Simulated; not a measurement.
CH8N2Si, SMILES NC(N)[SiH3], vertical energies of changing the electron count

Run with an electronic-structure code, Python API.

Input file `ch8n2si.xyz`:
```text
12

N    -0.63090    1.02740    0.76260
C     0.29860    0.04100    0.48420
N    -0.30020   -1.10470    1.13120
Si    0.71200   -0.23800   -1.35050
H    -1.52390    0.89440    0.19360
H    -0.32320    1.99020    0.43260
H     1.27300    0.30870    0.97760
H    -0.38400   -0.81250    2.10820
H    -1.19800   -1.25780    0.82230
H    -0.62820   -0.61810   -2.01390
H     1.10710    1.01520   -1.95170
H     1.67480   -1.30100   -1.56210
```

Script `ch8n2si.py`:
```python
"""Removing and adding an electron on CH8N2Si at fixed geometry."""

import dft as az


def energy_of(molecule, charge=0, unpaired=0):
    calc = (
        molecule.calculation()
        .basis(gaussian="def2-SVPD")
        .functional("PBE0", dispersion="d3bj")
    )
    if charge:
        calc = calc.charge(charge)
    if unpaired:
        calc = calc.spin("collinear", total=unpaired)
    report = calc.run(threads=1, backend="cpu").report
    if report["published_state_doubts"]:
        print("  doubts:", report["published_state_doubts"])
    return report["free_energy_ev"]


def main() -> None:
    geometry = az.Crystal.molecule_from_extxyz("ch8n2si.xyz")

    # delta-SCF style differences, no relaxation
    parent = energy_of(geometry, 0, 0)
    cation = energy_of(geometry, 1, 1)
    print(f"E(N)   = {parent:.5f} eV")
    print(f"E(N-1) = {cation:.5f} eV  (1 unpaired)")
    print(f"vertical ionisation energy {cation - parent:.3f} eV")
    anion = energy_of(geometry, -1, 1)
    print(f"E(N+1) = {anion:.5f} eV  (1 unpaired)")
    print(f"vertical electron affinity {parent - anion:.3f} eV" + ("" if anion < parent else " (unbound in this basis)"))
    print(f"fundamental gap IP - EA = {cation + anion - 2 * parent:.3f} eV")


if __name__ == "__main__":
    main()
```

```console
$ python ch8n2si.py
E(N)   = -12010.88107 eV
E(N-1) = -12002.08416 eV  (1 unpaired)
vertical ionisation energy 8.797 eV
E(N+1) = -12009.35813 eV  (1 unpaired)
vertical electron affinity -1.523 eV (unbound in this basis)
fundamental gap IP - EA = 10.320 eV
```

At this unrelaxed geometry removing an electron costs 8.80 eV and an added one is unbound in this basis (by 1.52 eV).

What to keep in mind:
- The settings weren't tested for convergence.
- The geometry is a force-field or estimated start, not a minimum of this method, and the basis set is short of its limit. All parts are taken at fixed geometry, without zero-point energy. At an unrelaxed start these energies can be a whole eV from those at the minimum, and a small affinity can change sign.
- A negative electron affinity means that the anion is unbound here; its size hangs on the basis and tends to about zero as the basis grows, and so does its part in any gap built on it.
- Hardware and time: 42 s on 1 thread of Arm Neoverse V2, with other jobs on the host, peak memory 0.45 GiB.
